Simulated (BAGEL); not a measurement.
# C2H8BN (SMILES BN(C)C): levels of theory compared

Wanted: a comparison of 3 runs (HF/STO-3G, HF/3-21G, HF/cc-pVDZ) of C2H8BN. 

Program for the calculation: BAGEL 1.2.2.

**1. The structure to begin with**

C2H8BN has 12 atoms, charge 0, and is taken as a singlet. As SMILES, `BN(C)C`. The C3–H8 distance was set to 1.415 Å, away from the relaxed value.

Bond lengths: B1–N2 1.385 Å, N2–C3 1.445 Å, N2–C4 1.445 Å, B1–H5 1.198 Å, B1–H6 1.198 Å, C3–H7 1.096 Å, C3–H9 1.096 Å, C4–H10 1.096 Å, C4–H11 1.088 Å, C4–H12 1.096 Å. Some angles: B1–N2–C3 123.4°, B1–N2–C4 123.4°, C3–N2–C4 113.1°, N2–B1–H5 118.9°, N2–B1–H6 118.9°, N2–C3–H7 110.9°, N2–C3–H9 110.9°, N2–C4–H10 110.9°, N2–C4–H11 109.9°, N2–C4–H12 110.9°. A long bond or contact: C3–H8 1.415 Å.

**2. The energy at HF/STO-3G (density fitting with cc-pvqz-jkfit) (run 1)**

job.json reads:

```json
{ "bagel": [

{
  "title": "molecule",
  "basis": "sto-3g",
  "df_basis": "cc-pvqz-jkfit",
  "angstrom": "true",
  "geometry": [
    { "atom": "B", "xyz": [    0.037249,    1.388891,   -0.205268 ] },
    { "atom": "N", "xyz": [    0.143149,    0.008291,   -0.220068 ] },
    { "atom": "C", "xyz": [   -0.426351,   -0.845009,    0.797932 ] },
    { "atom": "C", "xyz": [    0.834349,   -0.726309,   -1.255068 ] },
    { "atom": "H", "xyz": [    0.540649,    2.018391,   -1.091068 ] },
    { "atom": "H", "xyz": [   -0.554751,    1.915291,    0.693032 ] },
    { "atom": "H", "xyz": [   -1.149351,   -1.544109,    0.361832 ] },
    { "atom": "H", "xyz": [   -1.083500,   -0.057600,    1.772800 ] },
    { "atom": "H", "xyz": [    0.352649,   -1.439209,    1.289832 ] },
    { "atom": "H", "xyz": [    0.154049,   -1.421009,   -1.761468 ] },
    { "atom": "H", "xyz": [    1.241249,   -0.034709,   -1.990468 ] },
    { "atom": "H", "xyz": [    1.655649,   -1.316909,   -0.832668 ] }
  ]
},
{ "title": "hf" },
{ "title": "print", "file": "orbitals.molden", "orbitals": "true" }

]}
```

Started as:

```console
$ BAGEL_NUM_THREADS=1 BAGEL job.json > job.out
```

The log of the run:

```text
* using 1 threads per process

  ===============================================================
  ===============================================================

  *** Geometry ***

  { "atom" : "B", "xyz" : [      0.070390,      2.624624,     -0.387900 ] },
  { "atom" : "N", "xyz" : [      0.270512,      0.015668,     -0.415868 ] },
  { "atom" : "C", "xyz" : [     -0.805687,     -1.596836,      1.507873 ] },
  { "atom" : "C", "xyz" : [      1.576691,     -1.372525,     -2.371735 ] },
  { "atom" : "H", "xyz" : [      1.021679,      3.814206,     -2.061820 ] },
  { "atom" : "H", "xyz" : [     -1.048327,      3.619375,      1.309641 ] },
  { "atom" : "H", "xyz" : [     -2.171959,     -2.917943,      0.683763 ] },
  { "atom" : "H", "xyz" : [     -2.047518,     -0.108848,      3.350106 ] },
  { "atom" : "H", "xyz" : [      0.666410,     -2.719711,      2.437429 ] },
  { "atom" : "H", "xyz" : [      0.291110,     -2.685318,     -3.328692 ] },
  { "atom" : "H", "xyz" : [      2.345621,     -0.065591,     -3.761439 ] },
  { "atom" : "H", "xyz" : [      3.128723,     -2.488597,     -1.573514 ] },

  Number of auxiliary basis functions:      832

  Since a DF basis is specified, we compute 2- and 3-index integrals:
    o Being stored without compression. Storage requirement is 0.005 GB

  Number of basis functions:       28
  Number of electrons      :       32

    * METHOD: MOLECULE                             0.87

  *** RHF ***

  === Nuclear Repulsion ===
   120.8345242173

      * DIIS with orbital gradients will be used.

  === RHF iteration (sto-3g) ===
      0       -157.51684218          0.01145459           0.03
      1       -157.55760551          0.00299543           0.04
      2       -157.56025969          0.00078540           0.04
      3       -157.56047923          0.00009449           0.03
      4       -157.56048292          0.00003579           0.04
      5       -157.56048357          0.00000751           0.04
      6       -157.56048360          0.00000185           0.04
      7       -157.56048360          0.00000054           0.04
      8       -157.56048360          0.00000010           0.04
      9       -157.56048360          0.00000002           0.04
     10       -157.56048360          0.00000000           0.04
    * SCF iteration converged.

    * Permanent dipole moment:
           (   -0.069026,     0.664088,     0.036479) a.u.

    * METHOD: HF                                   0.51

    * METHOD: PRINT                                0.00

  ===============================================================
```

It took 1.6 s on 1 thread of Intel Xeon Platinum 8259CL at 2.50GHz (Skylake/Cascade Lake), shared host; peak memory 0.081 GiB.

**3. A single-point energy at HF/3-21G (density fitting with cc-pvqz-jkfit) (run 2)**

job.json reads:

```json
{ "bagel": [

{
  "title": "molecule",
  "basis": "3-21g",
  "df_basis": "cc-pvqz-jkfit",
  "angstrom": true,
  "geometry": [
    { "atom": "B", "xyz": [       0.037249,       1.388891,      -0.205268 ] },
    { "atom": "N", "xyz": [       0.143149,       0.008291,      -0.220068 ] },
    { "atom": "C", "xyz": [      -0.426351,      -0.845009,       0.797932 ] },
    { "atom": "C", "xyz": [       0.834349,      -0.726309,      -1.255068 ] },
    { "atom": "H", "xyz": [       0.540649,       2.018391,      -1.091068 ] },
    { "atom": "H", "xyz": [      -0.554751,       1.915291,       0.693032 ] },
    { "atom": "H", "xyz": [      -1.149351,      -1.544109,       0.361832 ] },
    { "atom": "H", "xyz": [      -1.083500,      -0.057600,       1.772800 ] },
    { "atom": "H", "xyz": [       0.352649,      -1.439209,       1.289832 ] },
    { "atom": "H", "xyz": [       0.154049,      -1.421009,      -1.761468 ] },
    { "atom": "H", "xyz": [       1.241249,      -0.034709,      -1.990468 ] },
    { "atom": "H", "xyz": [       1.655649,      -1.316909,      -0.832668 ] }
  ]
},

{
  "title": "hf"
},

{
  "title": "print",
  "file": "orbitals.molden",
  "orbitals": true
}

]}
```

Started as:

```console
$ BAGEL_NUM_THREADS=1 BAGEL job.json > job.out
```

The log of the run:

```text
* using 1 threads per process

  ===============================================================
  ===============================================================

  *** Geometry ***

  { "atom" : "B", "xyz" : [      0.070390,      2.624624,     -0.387900 ] },
  { "atom" : "N", "xyz" : [      0.270512,      0.015668,     -0.415868 ] },
  { "atom" : "C", "xyz" : [     -0.805687,     -1.596836,      1.507873 ] },
  { "atom" : "C", "xyz" : [      1.576691,     -1.372525,     -2.371735 ] },
  { "atom" : "H", "xyz" : [      1.021679,      3.814206,     -2.061820 ] },
  { "atom" : "H", "xyz" : [     -1.048327,      3.619375,      1.309641 ] },
  { "atom" : "H", "xyz" : [     -2.171959,     -2.917943,      0.683763 ] },
  { "atom" : "H", "xyz" : [     -2.047518,     -0.108848,      3.350106 ] },
  { "atom" : "H", "xyz" : [      0.666410,     -2.719711,      2.437429 ] },
  { "atom" : "H", "xyz" : [      0.291110,     -2.685318,     -3.328692 ] },
  { "atom" : "H", "xyz" : [      2.345621,     -0.065591,     -3.761439 ] },
  { "atom" : "H", "xyz" : [      3.128723,     -2.488597,     -1.573514 ] },

  Number of auxiliary basis functions:      832

  Since a DF basis is specified, we compute 2- and 3-index integrals:
    o Being stored without compression. Storage requirement is 0.018 GB

  Number of basis functions:       52
  Number of electrons      :       32

    * METHOD: MOLECULE                             0.87

  *** RHF ***

  === Nuclear Repulsion ===
   120.8345242173

      * DIIS with orbital gradients will be used.

  === RHF iteration (3-21g) ===
      0       -158.54810848          0.01772370           0.07
      1       -158.60845135          0.00739074           0.07
      2       -158.61893249          0.00258759           0.07
      3       -158.62026387          0.00021463           0.07
      4       -158.62028077          0.00006532           0.07
      5       -158.62028261          0.00001713           0.07
      6       -158.62028280          0.00000649           0.09
      7       -158.62028282          0.00000188           0.09
      8       -158.62028282          0.00000040           0.07
      9       -158.62028282          0.00000019           0.07
     10       -158.62028282          0.00000005           0.07
     11       -158.62028282          0.00000002           0.07
     12       -158.62028282          0.00000000           0.07
    * SCF iteration converged.

    * Permanent dipole moment:
           (   -0.117909,     0.814087,     0.098559) a.u.

    * METHOD: HF                                   1.12

    * METHOD: PRINT                                0.01

  ===============================================================
```

Run time: 2.2 s. Hardware: 1 thread of Intel Xeon Platinum 8259CL at 2.50GHz (Skylake/Cascade Lake), shared host; peak memory 0.11 GiB.

**4. The energy at HF/cc-pVDZ (density fitting with cc-pvqz-jkfit) (run 3)**

calc.json reads:

```json
{ "bagel": [

{
  "title": "molecule",
  "basis": "cc-pvdz.json",
  "df_basis": "cc-pvqz-jkfit",
  "angstrom": true,
  "geometry": [
    { "atom": "B", "xyz": [    0.037249,    1.388891,   -0.205268 ] },
    { "atom": "N", "xyz": [    0.143149,    0.008291,   -0.220068 ] },
    { "atom": "C", "xyz": [   -0.426351,   -0.845009,    0.797932 ] },
    { "atom": "C", "xyz": [    0.834349,   -0.726309,   -1.255068 ] },
    { "atom": "H", "xyz": [    0.540649,    2.018391,   -1.091068 ] },
    { "atom": "H", "xyz": [   -0.554751,    1.915291,    0.693032 ] },
    { "atom": "H", "xyz": [   -1.149351,   -1.544109,    0.361832 ] },
    { "atom": "H", "xyz": [   -1.083500,   -0.057600,    1.772800 ] },
    { "atom": "H", "xyz": [    0.352649,   -1.439209,    1.289832 ] },
    { "atom": "H", "xyz": [    0.154049,   -1.421009,   -1.761468 ] },
    { "atom": "H", "xyz": [    1.241249,   -0.034709,   -1.990468 ] },
    { "atom": "H", "xyz": [    1.655649,   -1.316909,   -0.832668 ] }
  ]
},
{
  "title": "hf"
},
{
  "title": "print",
  "file": "orbitals.molden",
  "orbitals": true
}

]}
```

The basis set cc-pVDZ is read from a file made from the Basis Set Exchange's data (not shown).

Started as:

```console
$ BAGEL_NUM_THREADS=1 BAGEL calc.json > calc.out
```

The log of the run:

```text
* using 1 threads per process

  ===============================================================
  ===============================================================

  *** Geometry ***

  { "atom" : "B", "xyz" : [      0.070390,      2.624624,     -0.387900 ] },
  { "atom" : "N", "xyz" : [      0.270512,      0.015668,     -0.415868 ] },
  { "atom" : "C", "xyz" : [     -0.805687,     -1.596836,      1.507873 ] },
  { "atom" : "C", "xyz" : [      1.576691,     -1.372525,     -2.371735 ] },
  { "atom" : "H", "xyz" : [      1.021679,      3.814206,     -2.061820 ] },
  { "atom" : "H", "xyz" : [     -1.048327,      3.619375,      1.309641 ] },
  { "atom" : "H", "xyz" : [     -2.171959,     -2.917943,      0.683763 ] },
  { "atom" : "H", "xyz" : [     -2.047518,     -0.108848,      3.350106 ] },
  { "atom" : "H", "xyz" : [      0.666410,     -2.719711,      2.437429 ] },
  { "atom" : "H", "xyz" : [      0.291110,     -2.685318,     -3.328692 ] },
  { "atom" : "H", "xyz" : [      2.345621,     -0.065591,     -3.761439 ] },
  { "atom" : "H", "xyz" : [      3.128723,     -2.488597,     -1.573514 ] },

  Number of auxiliary basis functions:      832

  Since a DF basis is specified, we compute 2- and 3-index integrals:
    o Being stored without compression. Storage requirement is 0.061 GB

  Number of basis functions:       96
  Number of electrons      :       32

    * METHOD: MOLECULE                             1.15

  *** RHF ***

  === Nuclear Repulsion ===
   120.8345242173

      * DIIS with orbital gradients will be used.

  === RHF iteration (cc-pvdz.json) ===
      0       -159.33903974          0.01437612           0.14
      1       -159.47190666          0.00851299           0.14
      2       -159.51041680          0.00179743           0.14
      3       -159.51312943          0.00034714           0.14
      4       -159.51322268          0.00006957           0.14
      5       -159.51322810          0.00002416           0.14
      6       -159.51322880          0.00001066           0.15
      7       -159.51322899          0.00000249           0.14
      8       -159.51322900          0.00000061           0.14
      9       -159.51322900          0.00000021           0.14
     10       -159.51322900          0.00000008           0.14
     11       -159.51322900          0.00000002           0.14
     12       -159.51322900          0.00000001           0.14
    * SCF iteration converged.

    * Permanent dipole moment:
           (   -0.122197,     0.735708,     0.114377) a.u.

    * METHOD: HF                                   2.19

    * METHOD: PRINT                                0.02

  ===============================================================
```

Run time: 3.6 s. Hardware: 1 thread of Intel Xeon Platinum 8259CL at 2.50GHz (Skylake/Cascade Lake), shared host; peak memory 0.19 GiB.

**5. The series**

```csv
run,level,energy (Eh),dipole moment (D),HOMO energy (eV),LUMO energy (eV),wall time
1,HF/STO-3G (density fitting with cc-pvqz-jkfit),-157.560484,1.70,-8.83,9.07,1.6 s
2,HF/3-21G (density fitting with cc-pvqz-jkfit),-158.620283,2.11,-10.37,4.58,2.2 s
3,HF/cc-pVDZ (density fitting with cc-pvqz-jkfit),-159.513229,1.92,-10.43,3.98,3.6 s
```

**6. Results**

```
            quantity          value
 run 3: total energy  -159.51323 Eh
run 3: dipole moment         1.92 D
  run 3: HOMO energy      -10.43 eV
  run 3: LUMO energy        3.98 eV
run 3: HOMO–LUMO gap       14.40 eV
```

In words: The dipole moment (its size) runs from 1.70 D (HF/STO-3G) to 2.11 D (HF/3-21G). The HOMO–LUMO gap runs from 14.40 eV (HF/cc-pVDZ) to 17.90 eV (HF/STO-3G). In run 1 the basis is minimal, so the values are rough. All runs together took 7.5 s, the longest 3.6 s.
